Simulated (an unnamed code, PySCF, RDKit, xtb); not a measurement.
**AlSi2H4O: a search for the lowest isomer**

Task: start from the formula AlSi2H4O (odd number of electrons), draw up candidate structures, narrow them down in stages, and characterise the one that lies lowest at 298.15 K.

Plan: many cheap relaxations first (GFN2-xTB), then density-functional screening, relaxation at r2SCAN-D4/def2-SVP, vibrations and a final energy. The numbers are computed, not measured.

6 further runs of the same task are left out: 6 set aside as unsound or not needed.

## Step 1: Drawing up candidates

All bonding patterns within simple valence rules are listed by program: one Lewis structure each, at most two rings and one unusual centre or charged pair. O–O, O–halogen and N–halogen bonds and N–N–N chains are not drawn. That gives 42 candidates.

c001 O[Si]([AlH2])=[SiH]; c016 [AlH][O][SiH]=[SiH2]; c046 [O]1[AlH][SiH][SiH2]1; c049 O=[Si][SiH2][AlH2]; c095 O/[SiH]=[Si]\[AlH2]; c111 [SiH2][Si@@H]1[O][AlH]1; c190 [OH][AlH][Si]=[SiH2]; c242 [OH][Al][SiH]=[SiH2]; c243 O=[SiH][SiH][AlH2]; c272 [SiH3][Si@@H]1[O][Al]1; c282 [AlH2][Si]1O[SiH2]1; c339 [O]1[Al][SiH2][SiH2]1; c353 [SiH2][Al]1[O][SiH2]1; c372 O=[SiH][AlH][SiH2]; c379 O1[SiH][AlH][SiH2]1; c404 [O][AlH][SiH]=[SiH2]; c438 O[Si@@H]1[Al][SiH2]1; c446 [AlH][Si@@H]1O[SiH2]1; c460 [O][Si@@H]1[AlH][SiH2]1; c471 O/[SiH]=[Si]/[AlH2]; c512 [OH][Al]1[SiH][SiH2]1; c549 [AlH2][O][Si]=[SiH2]; c565 O=[Si]([AlH2])[SiH2]; c575 O=[Si][AlH][SiH3]; c589 [SiH3][Al]1[O][SiH]1; c626 O=[SiH][SiH2][AlH]; c630 O=[SiH][Al][SiH3]; c697 O/[Si]=[SiH]\[AlH2]; c714 [OH][AlH][SiH]=[SiH]; c719 O/[SiH]=[SiH]\[AlH]; c728 O/[SiH]=[SiH]/[AlH]; c740 [AlH2][O][SiH]=[SiH]; c745 [O][Al]1[SiH2][SiH2]1; c807 O/[Si]=[SiH]/[AlH2]; c816 O[Si@@H]1[AlH][SiH]1; c851 O[Si]([AlH])=[SiH2]; c868 O[Si]1[AlH][SiH2]1; c880 [O]1[AlH][SiH2][SiH]1; c924 O1[SiH2][Al][SiH2]1; c931 [AlH2][Si@@H]1O[SiH]1; and 2 more.

Candidates are built by distance geometry, with a force field where one applies, in up to four conformers (letters a to d). 10 starts with atoms placed at random are added, to find patterns that the rules miss.

## Step 2: Search with GFN2-xTB

All 109 starts are relaxed the same way. One of them, c671 (atoms placed at random), in full:

Input file start.xyz:

```xyz
8
c671
Al    -1.276890    -1.253830     0.770330
O      0.031080    -0.849300    -1.841910
Si     0.487680    -0.935580    -0.066050
Si     1.083410     1.352810    -0.492660
H      0.310690    -1.131490     1.132850
H      0.767070     0.022020    -0.961150
H     -0.755890     1.641000     0.261160
H     -1.795110    -1.485390    -0.496170
```

Started as:

```sh
$ xtb start.xyz --gfn 2 --opt --uhf 1
```

The log of the run, cut to the lines that bear on the results:

```text
* xtb version 6.7.1
[...]
          :  # basis functions                  38          :
[...]
          :  # electrons                        21          :
[...]
          :  Hamiltonian                  GFN2-xTB          :
[...]
          :  net charge                          0          :
          :  unpaired electrons                  1          :
[...]
   *** convergence criteria satisfied after 25 iterations ***
[...]
   *** GEOMETRY OPTIMIZATION CONVERGED AFTER 77 ITERATIONS ***
[...]
   *** convergence criteria satisfied after 3 iterations ***
[...]
         ::                     SUMMARY                     ::
         :::::::::::::::::::::::::::::::::::::::::::::::::::::
         :: total energy             -10.676363599176 Eh    ::
         :: gradient norm              0.000407324176 Eh/a0 ::
         :: HOMO-LUMO gap              1.181980338253 eV    ::
         ::.................................................::
         :: SCC energy               -10.731320730156 Eh    ::
         :: -> isotropic ES            0.079690669946 Eh    ::
         :: -> anisotropic ES         -0.016129269772 Eh    ::
         :: -> anisotropic XC         -0.016125208743 Eh    ::
         :: -> dispersion             -0.008776442421 Eh    ::
         :: repulsion energy           0.054957130980 Eh    ::
         :: add. restraining           0.000000000000 Eh    ::
         :: total charge              -0.000000000000 e     ::
         :::::::::::::::::::::::::::::::::::::::::::::::::::::
[...]
        11        1.0000           -0.3251246              -8.8471 (HOMO)
        12                         -0.2816876              -7.6651 (LUMO)
[...]
          | TOTAL ENERGY              -10.676363599176 Eh   |
          | GRADIENT NORM               0.000407324176 Eh/α |
          | HOMO-LUMO GAP               1.181980338253 eV   |
           -------------------------------------------------
[...]
```

## Step 3: The minima found

107 of the 109 relaxations converged; 40 ended on a minimum already found. 67 distinct structures remain, the lowest 22 here:

```tsv
label	start	SMILES after	spin	energy (kcal/mol)	note
c740c	drawn	[O]1[AlH3][Si][SiH]1 ‡	doublet	0.0	bonds changed
c549c	drawn	[AlH2][O][Si]=[SiH2]	doublet	3.4	
c740b	drawn	[AlH2][O][SiH]=[SiH]	doublet	3.9	
c671	random	[O]1[AlH3][SiH][Si]1 ‡	doublet	5.8	
c282a	drawn	[AlH2][O][SiH2][Si]	doublet	6.2	bonds changed
c931a	drawn	[O]1[SiH][AlH2][SiH]1 ‡	doublet	9.8	bonds changed
c282b	drawn	[O]1[Si][AlH2][SiH2]1 ‡	doublet	14.2	bonds changed
c111a	drawn	[O]1[AlH][SiH][SiH2]1	doublet	15.4	bonds changed
c565a	drawn	[O][Si][AlH2][SiH2] ‡	doublet	23.5	bonds changed
c880a	drawn	[O]1[AlH][SiH2][SiH]1 ‡	doublet	26.6	
c427	random	[Al][O][SiH2][SiH2]	doublet	27.3	
c379b	drawn	O1[SiH][AlH][SiH2]1	doublet	27.5	
c272a	drawn	[Al][O][SiH][SiH3]	doublet	27.8	bonds changed
c272b	drawn	[Al][O][SiH][SiH3]	doublet	28.3	bonds changed
c339b	drawn	[O]1[Al][SiH2][SiH2]1	doublet	29.0	
c626d	drawn	[O]1[AlH][SiH2][SiH]1 ‡	doublet	29.2	bonds changed
c446b	drawn	[AlH][O][SiH2][SiH]	doublet	31.2	bonds changed
c243b	drawn	O=[SiH][SiH][AlH2]	doublet	35.1	
c575a	drawn	O=[Si][AlH][SiH3]	doublet	35.2	
c937a	drawn	[SiH3][Si]1[O][AlH]1	doublet	35.4	
c243c	drawn	O=[SiH][SiH][AlH2]	doublet	36.3	
c630b	drawn	[SiH3][Al]1[O][SiH]1	doublet	37.1	bonds changed
```

‡ marks the bonded skeleton alone, with all bonds drawn single: no Lewis structure was assigned that passes a check against the bond lengths.

GFN2-xTB has no spin polarisation, so it can't rank spin states and is rough for open shells.

## Step 4: Screening with a density functional

A choice of the minima (the low ones first, few conformers of a pattern, up to a cap) and the lowest that fell apart get a single point at r2SCAN-D4/def2-SVP on the tight-binding geometry, and one at HF/STO-3G for comparison. Within 40 kcal/mol but not screened, among others: c446b, c243b, c575a, c937a, c243c, c630b, c581, c016d, c016b, c575b and 3 more. The first, c740c:

Input file input.yaml:

```yaml
crystal:
  periodic: [false, false, false]
  atoms:
    - {symbol: Al, position_ang: [3.012212, -0.290867, 2.217252]}
    - {symbol: O, position_ang: [1.288632, -0.647725, 1.977862]}
    - {symbol: Si, position_ang: [0.354932, -0.018050, 0.873685]}
    - {symbol: Si, position_ang: [2.001575, 1.257417, -0.008759]}
    - {symbol: H, position_ang: [3.554664, -1.120894, 3.404910]}
    - {symbol: H, position_ang: [3.589051, -0.616999, 0.728737]}
    - {symbol: H, position_ang: [-0.942849, -0.667402, 1.144264]}
    - {symbol: H, position_ang: [2.957562, 1.327236, 2.379313]}
basis:
  gaussian:
    orbitals: def2-SVP
magnetization:
  spin_polarized: true
  initial_magnetization: 1
hamiltonian:
  xc: {name: r2SCAN}
  dispersion: d4
scf:
  lower_state_search: off
output: {orbitals: {seedname: orbitals}}
```

Started as:

```sh
$ dft run input.yaml --threads 2 --pin off --max-ram 4350MiB --events-out events.jsonl --progress --plain --runs-dir runs
```

The log of the run, cut to the lines that bear on the results:

```text
Warning: RAYON_NUM_THREADS=2 ignored (pool sized by the plan → 2); use --threads N
Functional definition: r2SCAN
  name "r2SCAN"
[...]
960 factors; their error is unknown
[...]
mean field -24450.44006644 eV, -898.5370993380 hartree, gradient 5.2e-6 eV, S^2 0.758239; 0 other end points of the search recorded, 0 dependent functions left out
reference -24450.44008033 eV, -898.5370998487 hartree; 27, 26 occupied and 61, 62 virtual orbitals, 960 factors
Total energy: -24450.49551710 eV, -898.5391371123 hartree
Checks for a lower state left out: stability, starts, cluster_reference, orbital_swaps, neighbouring_geometries, increment
```

Wall time 3.6 s (2 threads of Intel Xeon Platinum 8259CL at 2.50GHz (Skylake/Cascade Lake), shared host); peak memory 0.14 GiB.

Relative energies in kcal/mol, each column from its lowest structure that stays in one piece:

```tsv
label	SMILES	spin	GFN2-xTB	HF/STO-3G	r2SCAN-D4/def2-SVP
c339b	[O]1[Al][SiH2][SiH2]1	doublet	29.0	2.1	0.0
c427	[Al][O][SiH2][SiH2]	doublet	27.3	6.6	4.1
c272a	[Al][O][SiH][SiH3]	doublet	27.8	1.1	4.2
c272b	[Al][O][SiH][SiH3]	doublet	28.3	0.0	4.5
c111a	[O]1[AlH][SiH][SiH2]1	doublet	15.4	2.0	4.7
c880a	[O]1[AlH][SiH2][SiH]1 ‡	doublet	26.6	2.0	7.4
c549c	[AlH2][O][Si]=[SiH2]	doublet	3.4	29.4	31.1
c740b	[AlH2][O][SiH]=[SiH]	doublet	3.9	45.4	31.3
c626d	[O]1[AlH][SiH2][SiH]1 ‡	doublet	29.2	64.0	34.4
c282b	[O]1[Si][AlH2][SiH2]1 ‡	doublet	14.2	22.5	36.4
c379b	O1[SiH][AlH][SiH2]1	doublet	27.5	53.6	38.0
c282a	[AlH2][O][SiH2][Si]	doublet	6.2	32.7	38.1
c671	[O]1[AlH3][SiH][Si]1 ‡	doublet	5.8	44.6	44.3
c931a	[O]1[SiH][AlH2][SiH]1 ‡	doublet	9.8	51.5	54.6
c740c	[O]1[AlH3][Si][SiH]1 ‡	doublet	0.0	69.4	59.1
c565a	[O][Si][AlH2][SiH2] ‡	doublet	23.5	71.3	63.6
c072	[AlH2][Si].[O][SiH2] ‡	doublet	52.6	137.1	110.0
```

‡ marks the bonded skeleton alone, with all bonds drawn single: no Lewis structure was assigned that passes a check against the bond lengths.

Measured from c339b, GFN2-xTB misplaces c740c by 88 kcal/mol against r2SCAN-D4/def2-SVP, so minima dropped on its energies alone could hide the lowest isomer.

## Step 5: Patterns that tight binding lost

Some ordinary bonding patterns rearranged or fell apart under GFN2-xTB. Their starts are relaxed at r2SCAN-D4/def2-SVP instead (label ending in r). The first, c001ar:

Input file input.yaml:

```yaml
crystal:
  periodic: [false, false, false]
  atoms:
    - {symbol: Al, position_ang: [-0.996462, 0.086410, 0.011101]}
    - {symbol: O, position_ang: [-0.633460, 3.046059, -1.889631]}
    - {symbol: Si, position_ang: [0.042176, 1.469720, -1.572133]}
    - {symbol: Si, position_ang: [1.696029, 0.845131, -2.532188]}
    - {symbol: H, position_ang: [-0.160850, 3.642340, -2.536582]}
    - {symbol: H, position_ang: [-0.374887, -1.394724, 0.337554]}
    - {symbol: H, position_ang: [-2.339522, 0.528090, 0.772578]}
    - {symbol: H, position_ang: [2.310061, 1.751458, -3.546701]}
basis:
  gaussian:
    orbitals: def2-SVP
magnetization:
  spin_polarized: true
  initial_magnetization: 1
hamiltonian:
  xc: r2scan
  dispersion: d4
relax:
  f_tol: 0.01
output: {orbitals: {seedname: orbitals}}
```

Started as:

```sh
$ dft run input.yaml --threads 2 --pin off --max-ram 4350MiB --events-out events.jsonl --progress --plain --runs-dir runs
```

The log of the run, cut to the lines that bear on the results:

```text
Warning: RAYON_NUM_THREADS=2 ignored (pool sized by the plan → 2); use --threads N
[...]
[... 2 set-up lines as earlier in the session ...]
[...]
960 factors; their error is unknown
[...]
mean field -24449.89635548 eV, -898.5171183290 hartree, gradient 8.3e-6 eV, S^2 0.790288; 5 other end points of the search recorded, 0 dependent functions left out
[...]
reference -24449.89636968 eV, -898.5171188509 hartree; 27, 26 occupied and 61, 62 virtual orbitals, 960 factors
[...]
Atom 3 at     2.105212     0.765361    -2.786003 Å, force    -0.002263     0.002130     0.002740 eV/Å
Atom 4 at    -0.158987     3.405666    -2.479285 Å, force     0.001227     0.001807    -0.001475 eV/Å
Atom 5 at    -0.585549    -1.363046     0.429514 Å, force    -0.002612     0.004748     0.000912 eV/Å
Atom 6 at    -2.374251     0.732558     0.728361 Å, force     0.005253    -0.003493    -0.001656 eV/Å
Atom 7 at     2.021185     2.161252    -3.442479 Å, force    -0.000487    -0.001055    -0.000615 eV/Å
Dipole moment:    -0.220751     0.231894     0.050200 e Å
```

Wall time 2.6 min (2 threads of Intel Xeon Platinum 8259CL at 2.50GHz (Skylake/Cascade Lake), shared host); peak memory 0.29 GiB.

Energies at r2SCAN-D4/def2-SVP after that relaxation, from the lowest structure of the screen (which was not relaxed at this level):

```tsv
label	SMILES	spin	energy (kcal/mol)
c001ar	[OH][Si]([AlH2])[SiH] ‡	doublet	54.9
c111ar	[SiH2][Si@@H]1[O][AlH]1	doublet	30.7
c282ar	[AlH2][Si]1O[SiH2]1	doublet	36.8
```

‡ marks the bonded skeleton alone, with all bonds drawn single: no Lewis structure was assigned that passes a check against the bond lengths.

## Step 6: Relaxing the best candidates

6 candidates are relaxed at r2SCAN-D4/def2-SVP (chosen among the lowest in one piece). The first, c339b:

Input file input.yaml:

```yaml
crystal:
  periodic: [false, false, false]
  atoms:
    - {symbol: Al, position_ang: [0.251572, 3.351262, -0.694578]}
    - {symbol: O, position_ang: [-0.727281, 2.816173, -1.985644]}
    - {symbol: Si, position_ang: [0.653203, 0.809541, -0.383396]}
    - {symbol: Si, position_ang: [-0.835337, 1.173730, -2.135728]}
    - {symbol: H, position_ang: [2.022162, 0.536843, -0.901413]}
    - {symbol: H, position_ang: [0.422809, -0.404470, 0.432549]}
    - {symbol: H, position_ang: [-2.247119, 0.849707, -1.937343]}
    - {symbol: H, position_ang: [-0.441655, 0.884737, -3.512923]}
basis:
  gaussian:
    orbitals: def2-SVP
relax:
  f_tol: 0.003
magnetization:
  spin_polarized: true
  initial_magnetization: 1
hamiltonian:
  xc: {name: r2SCAN}
  dispersion: d4
```

Started as:

```sh
$ dft run input.yaml --threads 2 --pin off --max-ram 4350MiB --events-out events.jsonl --progress --plain --runs-dir runs
```

The log of the run, cut to the lines that bear on the results:

```text
Warning: RAYON_NUM_THREADS=2 ignored (pool sized by the plan → 2); use --threads N
[...]
[... 2 set-up lines as earlier in the session ...]
[...]
960 factors; their error is unknown
[...]
mean field -24453.01020477 eV, -898.6315501795 hartree, gradient 4.9e-5 eV, S^2 0.764457; 0 other end points of the search recorded, 0 dependent functions left out
[...]
reference -24453.01021897 eV, -898.6315507016 hartree; 27, 26 occupied and 61, 62 virtual orbitals, 960 factors
[...]
Atom 3 at    -0.849604     1.261569    -2.196293 Å, force     0.001596     0.001580     0.001574 eV/Å
Atom 4 at     2.100825     0.273591    -0.993196 Å, force    -0.000738     0.000461     0.000128 eV/Å
Atom 5 at     0.305269    -0.053417     0.644589 Å, force    -0.000383     0.000462    -0.001021 eV/Å
Atom 6 at    -2.193303     0.650093    -1.965720 Å, force    -0.001180     0.000079    -0.000377 eV/Å
Atom 7 at    -0.407487     0.973873    -3.594305 Å, force    -0.000037    -0.000105    -0.000414 eV/Å
Dipole moment:     0.124923    -0.011042     0.135145 e Å
```

Run time: 45 s. Hardware: 2 threads of Intel Xeon Platinum 8259CL at 2.50GHz (Skylake/Cascade Lake), shared host; peak memory 0.28 GiB.

Energy change by step (eV): 0.0000, -0.2627, -0.3020, -0.3064, -0.3221, -0.3248, -0.3252, -0.3254.

After the run. Bond lengths: Al1–O2 1.758 Å, Al1–Si3 2.549 Å, O2–Si4 1.685 Å, Si3–Si4 2.366 Å, Si3–H5 1.496 Å, Si3–H6 1.496 Å, Si4–H7 1.494 Å, Si4–H8 1.494 Å. Some angles: Al1–O2–Si4 108.0°, O2–Al1–Si3 87.6°, Al1–Si3–Si4 68.9°, O2–Si4–Si3 95.5°, Al1–Si3–H5 118.7°, Al1–Si3–H6 118.7°, Si4–Si3–H5 117.7°, Si4–Si3–H6 117.7°, O2–Si4–H7 111.3°, O2–Si4–H8 111.3°.

## Step 7: After refinement

```tsv
label	spin	r2SCAN-D4/def2-SVP (kcal/mol)	r2SCAN-D4/def2-SVP, relaxed (kcal/mol)	time	note
c339b	doublet	0.0	0.0	45 s	
c111a	doublet	4.7	3.5	56 s	
c427	doublet	4.1	6.6	84 s	
c272b	doublet	4.5	7.4	76 s	same minimum as c272a
c272a	doublet	4.2	7.4	90 s	
c880a	doublet	7.4	9.6	60 s
```

c339b: Bond lengths: Al1–O2 1.758 Å, Al1–Si3 2.549 Å, O2–Si4 1.685 Å, Si3–Si4 2.366 Å, Si3–H5 1.496 Å, Si3–H6 1.496 Å, Si4–H7 1.494 Å, Si4–H8 1.494 Å. Some angles: Al1–O2–Si4 108.0°, O2–Al1–Si3 87.6°, Al1–Si3–Si4 68.9°, O2–Si4–Si3 95.5°, Al1–Si3–H5 118.7°, Al1–Si3–H6 118.7°, Si4–Si3–H5 117.7°, Si4–Si3–H6 117.7°, O2–Si4–H7 111.3°, O2–Si4–H8 111.3°.

c111a: Bond lengths: Al1–O2 1.748 Å, O2–Si3 1.691 Å, Al1–Si4 2.392 Å, Si3–Si4 2.353 Å, Si3–H5 1.494 Å, Si3–H6 1.495 Å, Si4–H7 1.494 Å, Al1–H8 1.579 Å. Some angles: Al1–O2–Si3 109.4°, O2–Al1–Si4 87.6°, O2–Si3–Si4 90.2°, Al1–Si4–Si3 72.5°, O2–Al1–H8 123.4°, Si4–Al1–H8 148.9°, O2–Si3–H5 110.8°, O2–Si3–H6 111.5°, Si4–Si3–H5 117.1°, Si4–Si3–H6 117.4°.

c427: Bond lengths: Al1–O2 1.718 Å, O2–Si3 1.662 Å, Si3–Si4 2.337 Å, Si4–H5 1.497 Å, Si3–H6 1.496 Å, Si4–H7 1.497 Å, Si3–H8 1.499 Å. Angles: Al1–O2–Si3 178.0°, O2–Si3–Si4 109.3°, O2–Si3–H6 110.9°, O2–Si3–H8 109.3°, Si4–Si3–H6 108.2°, Si4–Si3–H8 111.5°, Si3–Si4–H5 115.7°, Si3–Si4–H7 115.5°, H6–Si3–H8 107.7°, H5–Si4–H7 110.2°.

c272b: Bond lengths: Al1–O2 1.723 Å, O2–Si4 1.666 Å, Si3–Si4 2.344 Å, Si3–H5 1.496 Å, Si3–H6 1.496 Å, Si3–H7 1.500 Å, Si4–H8 1.503 Å. Angles: Al1–O2–Si4 176.8°, O2–Si4–Si3 111.4°, O2–Si4–H8 109.7°, Si3–Si4–H8 112.1°, Si4–Si3–H5 109.0°, Si4–Si3–H6 109.4°, Si4–Si3–H7 113.1°, H5–Si3–H6 108.7°, H5–Si3–H7 108.6°, H6–Si3–H7 107.9°.

## Step 8: Are they minima? Harmonic frequencies

The lowest few in one piece go on as finalists (c880a drops out). Harmonic vibrations at r2SCAN-D4/def2-SVP test each finalist and give the zero-point energy and the thermal terms. The first, c339b:

Input file input.yaml:

```yaml
crystal:
  periodic: [false, false, false]
  atoms:
    - {symbol: Al, position_ang: [0.257901, 3.246260, -0.585483]}
    - {symbol: O, position_ang: [-0.871938, 2.918937, -1.891516]}
    - {symbol: Si, position_ang: [0.756692, 0.746617, -0.536553]}
    - {symbol: Si, position_ang: [-0.849604, 1.261569, -2.196293]}
    - {symbol: H, position_ang: [2.100825, 0.273591, -0.993196]}
    - {symbol: H, position_ang: [0.305269, -0.053417, 0.644589]}
    - {symbol: H, position_ang: [-2.193303, 0.650093, -1.965720]}
    - {symbol: H, position_ang: [-0.407487, 0.973873, -3.594305]}
basis:
  gaussian: {orbitals: def2-SVP}
magnetization: {spin_polarized: true, initial_magnetization: 1}
hamiltonian: {xc: {name: r2SCAN}, dispersion: d4}
scf: {lower_state_search: "off"}
phonons: {}
```

Started as:

```sh
$ dft run input.yaml --threads 2 --pin off --max-ram 4350MiB --events-out events.jsonl --progress --plain --runs-dir runs
```

The log of the run, cut to the lines that bear on the results:

```text
Warning: RAYON_NUM_THREADS=2 ignored (pool sized by the plan → 2); use --threads N
[... 2 set-up lines as earlier in the session ...]
[...]
960 factors; their error is unknown
[...]
mean field -24453.33674199 eV, -898.6435502010 hartree, gradient 2.2e-6 eV, S^2 0.761155; 0 other end points of the search recorded, 0 dependent functions left out
[...]
reference -24453.33675626 eV, -898.6435507257 hartree; 27, 26 occupied and 61, 62 virtual orbitals, 960 factors
[...]
Atom 6 at    -2.193303     0.650093    -1.965720 Å, force    -0.001167     0.000109    -0.000305 eV/Å
Atom 7 at    -0.407487     0.973873    -3.594305 Å, force    -0.000019    -0.000041    -0.000357 eV/Å
Dipole moment:     0.124924    -0.011070     0.135149 e Å
Vibrations: 117.49 288.76 301.74 311.78 373.76 420.37 506.82 598.26 677.60 722.70 796.90 882.44 892.46 951.75 2193.92 2206.66 2208.30 2217.59 cm⁻¹, zero-point energy 1.033365 eV
Checks for a lower state left out: stability, starts, cluster_reference, orbital_swaps, neighbouring_geometries, increment
```

It took 2.4 min on 2 threads of Intel Xeon Platinum 8259CL at 2.50GHz (Skylake/Cascade Lake), shared host; peak memory 0.16 GiB.

## Step 9: Thermal terms of the finalists

At 298.15 K and 1 atm, ideal gas, rigid rotor and harmonic oscillator:

```tsv
label	SMILES	spin	point group	lowest mode (cm⁻¹)	zero-point (kcal/mol)	G − E (kcal/mol)
c339b	[O]1[Al][SiH2][SiH2]1	doublet	Cs	117	23.8	4.6
c111a	[O]1[AlH][SiH][SiH2]1	doublet	C1	141	23.1	3.5
c427	[Al][O][SiH2][SiH2]	doublet	C1	55	23.0	1.8
c272a	[Al][O][SiH][SiH3]	doublet	C1	56	23.1	2.0
```

Chiral structures get −RT ln 2 for their mirror image.

## Step 10: Last filter: a higher level

Each finalist gets a single point at CCSD(T)/def2-SVP + MP2/def2-TZVPP - MP2/def2-SVP.

c339b, CCSD(T)/def2-SVP:

input.yaml: that of step 8 with these lines changed.

```diff
@@ -14,4 +14,3 @@
 magnetization: {spin_polarized: true, initial_magnetization: 1}
-hamiltonian: {xc: {name: r2SCAN}, dispersion: d4}
-scf: {lower_state_search: "off"}
-phonons: {}
+correlation: {method: ccsd_t, frozen_orbitals: {O: 1, Al: 5, Si: 5, H: 0}}
+scf: {omitted_lower_state_checks: [cluster_reference]}
```

Started as:

```sh
$ dft run input.yaml --threads 2 --pin off --max-ram 4350MiB --events-out events.jsonl --progress --plain --runs-dir runs
```

The log of the run, cut to the lines that bear on the results:

```text
Warning: RAYON_NUM_THREADS=2 ignored (pool sized by the plan → 2); use --threads N
Functional definition: HF
  name "HF"
[...]
826 factors; integrals over basis functions are off by at most 1.1e-3 eV
[...]
mean field -24400.27933133 eV, -896.6937263231 hartree, gradient 6.3e-6 eV, S^2 0.777615; 0 other end points of the search recorded, 0 dependent functions left out
16 core orbitals not correlated: weight in the atoms' cores, before any rotation towards them, 1.000 or more for the frozen orbitals, at most 0.000 for the correlated occupied ones
reference -24400.27933133 eV, -896.6937263231 hartree; 11, 10 occupied and 61, 62 virtual orbitals, 826 factors
second order -11.37053574 eV of doubles, -0.00000000 eV of singles
cycle   1  -12.01071735 eV  change   -6.4e-1 eV  update   1.1e-1
[...]
cycle  12  -12.59130277 eV  change   -1.4e-5 eV  update   1.1e-5
perturbative correction -0.39745409 eV, -0.0146061684 hartree
Total energy: -24413.26808820 eV, -897.1710543337 hartree
Checks for a lower state left out: cluster_reference
```

It took 8.7 s on 2 threads of Intel Xeon Platinum 8259CL at 2.50GHz (Skylake/Cascade Lake), shared host; peak memory 0.47 GiB.

(Continued in part 2 of 2.)
